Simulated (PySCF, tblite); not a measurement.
# C3H7FGeSi: geometry, infrared bands and NMR shifts

Wanted: the infrared bands and NMR shifts of C3H7FGeSi (`F[CH2][GeH2][C]#C[SiH3]`), by calculation.

The runs use tblite 0.8.0 and PySCF 2.14.0, with density-fitted response routines of our own; the level of theory stands in each step. All values are computed, except where a source is named. Atoms count from 0, in the outputs and in this text.

### Step 1. The starting structure

13 atoms, charge 0, multiplicity 1; geometry from: force field or distance geometry start.

Bonds of the start (Å): F0–C1 1.40, C1–Ge2 1.95, Ge2–C3 1.88, C3–C4 1.24, C4–Si5 1.82, C1–H6 1.11, C1–H7 1.11, Ge2–H8 1.54, Ge2–H9 1.57, Si5–H10 1.47, Si5–H11 1.46, Si5–H12 1.48.

### Step 2. Optimising the geometry with GFN2-xTB

What the job is given:

```
{"job": {"kind": "relax", "xc": "GFN2-xTB", "basis": "xTB"}, "charge": 0, "multiplicity": 1}
F     -0.735700     2.230600    -1.982000
C     -1.115400     0.966600    -2.452900
Ge     0.363300    -0.228900    -2.003200
C      0.437100    -0.361200    -0.126800
C      0.469500    -0.464700     1.104400
Si     0.536400    -0.620500     2.917400
H     -1.268400     1.061900    -3.543900
H     -2.027200     0.728500    -1.871700
H      1.715200     0.277200    -2.541100
H     -0.041300    -1.625800    -2.598100
H      1.945900    -0.447500     3.304900
H      0.025700    -1.922000     3.341100
H     -0.309600     0.406300     3.572800
```

Started as:

```bash
$ OMP_NUM_THREADS=1 python probes_run.py task.json out
```

This one command runs all jobs of the session in turn.

Log:

```text
step      E/eV     max force
  0    -497.54354    2.978
  1    -497.46125    6.822
  2    -497.64612    0.475
  3    -497.66253    0.329
  4    -497.68385    0.405
  5    -497.68866    0.340
  6    -497.69563    0.192
  7    -497.69722    0.164
  8    -497.70087    0.142
  9    -497.70240    0.117
 10    -497.70356    0.089
 11    -497.70413    0.071
 12    -497.70465    0.059
 13    -497.70500    0.046
 14    -497.70527    0.041
 15    -497.70553    0.041
 16    -497.70584    0.054
 17    -497.70617    0.047
 18    -497.70642    0.045
 19    -497.70658    0.038
 20    -497.70675    0.037
 21    -497.70697    0.053
 22    -497.70723    0.054
 23    -497.70747    0.036
 24    -497.70762    0.024
 25    -497.70772    0.026
 26    -497.70778    0.027
 27    -497.70783    0.018
 28    -497.70786    0.012
 29    -497.70788    0.012
 30    -497.70790    0.014
 31    -497.70792    0.016
 32    -497.70793    0.011
 33    -497.70795    0.011
 34    -497.70797    0.011
 35    -497.70798    0.017
 36    -497.70800    0.017
 37    -497.70801    0.009
```

Step by step: (not every step is listed) (the energy doesn't fall at every step)

| step | energy from step 0 (eV) | largest force (eV/Å) |
| --- | --- | --- |
| 0 | 0.0000 | 2.9777 |
| 1 | 0.0823 | 6.8219 |
| 2 | -0.1026 | 0.4750 |
| 3 | -0.1190 | 0.3292 |
| 4 | -0.1403 | 0.4053 |
| 5 | -0.1451 | 0.3398 |
| 6 | -0.1521 | 0.1924 |
| 7 | -0.1537 | 0.1641 |
| 8 | -0.1573 | 0.1421 |
| 10 | -0.1600 | 0.0885 |
| 12 | -0.1611 | 0.0587 |
| 14 | -0.1617 | 0.0411 |
| 16 | -0.1623 | 0.0545 |
| 18 | -0.1629 | 0.0453 |
| 20 | -0.1632 | 0.0368 |
| 22 | -0.1637 | 0.0537 |
| 24 | -0.1641 | 0.0242 |
| 26 | -0.1642 | 0.0275 |
| 28 | -0.1643 | 0.0124 |
| 30 | -0.1644 | 0.0144 |
| 32 | -0.1644 | 0.0112 |
| 33 | -0.1644 | 0.0109 |
| 34 | -0.1644 | 0.0110 |
| 35 | -0.1644 | 0.0167 |
| 36 | -0.1645 | 0.0171 |
| 37 | -0.1645 | 0.0088 |

Distances of close pairs at the start and the end, largest changes first:

| bond | before (Å) | after (Å) | change (Å) |
| --- | --- | --- | --- |
| Ge2–H9 | 1.571 | 1.503 | -0.069 |
| Ge2–H8 | 1.540 | 1.498 | -0.042 |
| C1–Ge2 | 1.954 | 1.989 | +0.035 |
| C4–Si5 | 1.821 | 1.853 | +0.032 |
| C3–C4 | 1.236 | 1.212 | -0.024 |
| F0–C1 | 1.401 | 1.378 | -0.023 |
| Si5–H12 | 1.483 | 1.464 | -0.019 |
| C1–H7 | 1.107 | 1.093 | -0.014 |

The end geometry stands in the next job.

### Step 3. Harmonic vibrations with GFN2-xTB

What the job is given:

```
{"job": {"kind": "ir", "xc": "GFN2-xTB", "basis": "xTB"}, "charge": 0, "multiplicity": 1}
F     -0.757273     2.267734    -2.016577
C     -1.117320     1.009423    -2.448230
Ge     0.340694    -0.262189    -1.987657
C      0.452949    -0.428196    -0.103287
C      0.494980    -0.500919     1.105300
Si     0.552990    -0.617953     2.953985
H     -1.288214     1.081396    -3.525372
H     -2.061116     0.762173    -1.954953
H      1.644860     0.247798    -2.520573
H      0.037380    -1.606270    -2.587041
H      1.945189    -0.452917     3.375051
H      0.047405    -1.940654     3.329027
H     -0.296911     0.441060     3.501350
```

Log:

```text
mode    cm-1     km/mol
  1     -25.8      0.04
  2      36.5      2.91
  3      75.4      4.27
  4     113.2      1.58
  5     150.5      1.57
  6     210.9      9.80
  7     251.0      0.41
  8     294.6     11.26
  9     336.8      2.90
 10     429.7     73.72
 11     533.0     68.25
 12     535.2     78.57
 13     564.5     37.03
 14     622.1    105.27
 15     660.1    180.10
 16     752.7    455.73
 17     773.5     76.60
 18     779.0    166.96
 19     780.6    163.39
 20     798.7    448.02
 21     818.4     87.12
 22    1014.6     56.88
 23    1186.8     22.99
 24    1245.1     10.88
 25    1421.7      0.78
 26    1970.9    290.17
 27    2032.8    428.84
 28    2224.2      8.37
 29    2253.8    391.66
 30    2260.4    392.51
 31    2268.8    133.22
 32    2937.5     38.25
 33    2942.5     22.13
```

The strongest bands and the atoms that carry them (share of the mass-weighted mode):

| cm⁻¹ | km/mol | atoms |
| --- | --- | --- |
| 660 | 180.1 | H9 77 % |
| 753 | 455.7 | H6 22 %, H7 22 %, H8 19 %, C1 18 % |
| 779 | 167.0 | H10 47 %, H12 40 % |
| 799 | 448.0 | H8 22 %, H9 21 %, Si5 15 %, C3 15 % |
| 1971 | 290.2 | H9 73 %, H8 26 % |
| 2033 | 428.8 | H8 73 %, H9 26 % |
| 2254 | 391.7 | H11 82 % |
| 2260 | 392.5 | H12 55 %, H10 40 % |

### Step 4. Nuclear shieldings: PBE0/pcSseg-1

Settings changed since step 3:

```diff
@@ -1,2 +1,2 @@
-{"job": {"kind": "ir", "xc": "GFN2-xTB", "basis": "xTB"}, "charge": 0, "multiplicity": 1}
+{"job": {"kind": "nmr", "xc": "PBE0", "basis": "pcSseg-1"}, "charge": 0, "multiplicity": 1}
 F     -0.757273     2.267734    -2.016577
```

Method: GIAO PBE0/pcSseg-1 NMR shielding, non-relativistic, gas phase.

Log:

```text
coarse grid: 51976 points
cycle   1  E = -2583.8113932624  dE = -2.748e-01  |g| = 1.001e+00  |ddm| = 3.616e+00
cycle   2  E = -2583.7477474922  dE =  6.365e-02  |g| = 1.136e+00  |ddm| = 1.375e+00
cycle   3  E = -2583.9051620665  dE = -1.574e-01  |g| = 1.510e-01  |ddm| = 8.524e-01
cycle   4  E = -2583.9075275601  dE = -2.365e-03  |g| = 9.297e-02  |ddm| = 1.414e-01
cycle   5  E = -2583.9092368817  dE = -1.709e-03  |g| = 2.980e-02  |ddm| = 7.392e-02
cycle   6  E = -2583.9094328030  dE = -1.959e-04  |g| = 5.034e-03  |ddm| = 2.071e-02
cycle   7  E = -2583.9094374427  dE = -4.640e-06  |g| = 6.775e-04  |ddm| = 4.281e-03
final grid: 107800 points
cycle   8  E = -2583.9094124898  dE =  2.239e-08  |g| = 7.671e-04  |ddm| = 1.921e-03
cycle   9  E = -2583.9094121814  dE =  3.084e-07  |g| = 1.342e-03  |ddm| = 1.737e-03
cycle  10  E = -2583.9094126317  dE = -4.502e-07  |g| = 3.007e-04  |ddm| = 1.056e-03
cycle  11  E = -2583.9094126544  dE = -2.274e-08  |g| = 3.999e-05  |ddm| = 2.596e-04
cycle  12  E = -2583.9094126547  dE = -3.151e-10  |g| = 5.274e-06  |ddm| = 3.196e-05
converged SCF energy = -2583.9094126547

GIAO shielding tensors (ppm)
atom      isotropic    diamagn.    paramagn.     s11        s22        s33       span
  0 F      459.898     474.817     -14.919    399.204    486.017    494.472     95.268
  1 C      104.859     244.353    -139.493     55.756     85.265    173.557    117.801
  2 Ge    1538.316    2753.555   -1215.239   1464.520   1550.092   1600.336    135.815
  3 C       71.281     274.107    -202.827    -29.411    -22.916    266.169    295.579
  4 C       72.830     263.096    -190.266    -25.156    -22.653    266.299    291.455
  5 Si     448.353     881.953    -433.600    442.217    443.420    459.422     17.205
  6 H       26.567      26.493       0.075     21.685     27.038     30.980      9.295
  7 H       26.353      29.471      -3.118     21.828     26.814     30.418      8.590
  8 H       27.321      27.676      -0.356     20.695     22.544     38.724     18.029
  9 H       27.460      27.937      -0.476     20.564     22.583     39.235     18.671
 10 H       27.471      28.732      -1.261     23.938     25.947     32.528      8.590
 11 H       27.469      28.877      -1.408     23.937     25.945     32.526      8.589
 12 H       27.447      29.555      -2.108     23.857     26.117     32.366      8.509
```

Wall time 43 s (1 thread of Arm Neoverse N1, shared host); peak memory 0.72 GiB.

The references, computed at this level on geometries of the same kind, shield at (ppm): 1H TMS 31.72, 13C TMS 186.9, 29Si TMS 349.2, 19F CFCl3 170.9, 73Ge GeMe4 1331. Their shielding less the atom's gives the shift. The references are single molecules in the gas phase, so shifts against H2O, NH3, PH3, H3PO4 or CFCl3 are not on the usual liquid scales and can be off by tens of ppm. Atoms listed in one row are averaged.

| atoms | environment | σ (ppm) | δ (ppm) |
| --- | --- | --- | --- |
| C3 | alkyne carbon | 71.3 | 115.6 |
| C4 | alkyne carbon | 72.8 | 114.1 |
| C1 | sp3 CH2 bonded to F and Ge | 104.9 | 82.1 |
| H6, H7 | hydrogen on an sp3 CH2 bonded to F and Ge | 26.46 | 5.26 |
| H8, H9 | hydrogen on a germanium bonded to 2 C | 27.39 | 4.33 |
| H10, H11, H12 | hydrogen on a silicon bonded to C | 27.46 | 4.25 |
| F0 | fluorine on an sp3 carbon | 459.9 | -289.0 |
| Ge2 | germanium bonded to 2 C, 2 H | 1538 | -207 |
| Si5 | silicon bonded to C, 3 H | 448.4 | -99.2 |

Charges from the same density, by scheme (e):

| atoms | Mulliken | IAO | Hirshfeld | ESP fit |
| --- | --- | --- | --- | --- |
| F0 | -0.34 | -0.32 | -0.13 | -0.21 |
| C1 | -0.08 | -0.20 | -0.05 | -0.06 |
| Ge2 | 0.52 | 0.67 | 0.36 | 0.41 |
| C3 | -0.23 | -0.28 | -0.15 | -0.20 |
| C4 | -0.42 | -0.31 | -0.15 | -0.20 |
| Si5 | 0.53 | 0.63 | 0.34 | 0.44 |

Mayer bond orders: F0–C1 0.85, C1–Ge2 0.93, Ge2–C3 0.81, C3–C4 2.68, C4–Si5 0.96.

### Step 5. Summary of results

| quantity | value |
| --- | --- |
| strongest single infrared mode (GFN2-xTB) | 753 cm⁻¹, 456 km/mol |
| zero-point energy (GFN2-xTB) | 47.6 kcal/mol |
| 13C shifts against TMS (PBE0/pcSseg-1) | 115.6, 114.1, 82.1 ppm |
| 1H shifts against TMS (PBE0/pcSseg-1, means over atoms taken as alike) | 5.26, 4.33, 4.25 ppm |
| 19F shifts against CFCl3 (PBE0/pcSseg-1) | -289.0 ppm |
| 73Ge shifts against GeMe4 (PBE0/pcSseg-1) | -207 ppm |
| 29Si shifts against TMS (PBE0/pcSseg-1) | -99.2 ppm |

Relaxing lowered the energy by 0.164 eV in 37 steps; the close pair that moved most is Ge2–H9, from 1.571 to 1.503 Å. The lowest mode is imaginary (26i cm⁻¹), so the xTB geometry is not a minimum. The strongest single mode, at 753 cm⁻¹, is spread over several atoms, H6, H7, H8, C1 among them. GFN2-xTB is a fitted tight-binding method: band positions and strengths are rough. Its intensities can rank the bands wrongly. H6, H7 (mean) (hydrogen on an sp3 CH2 bonded to F and Ge) lies farthest downfield among hydrogen, at 5.26 ppm; its carbon carries F, hence the downfield position. Spin-orbit coupling is left out, which matters for shieldings and couplings at and beside the heavy atoms.
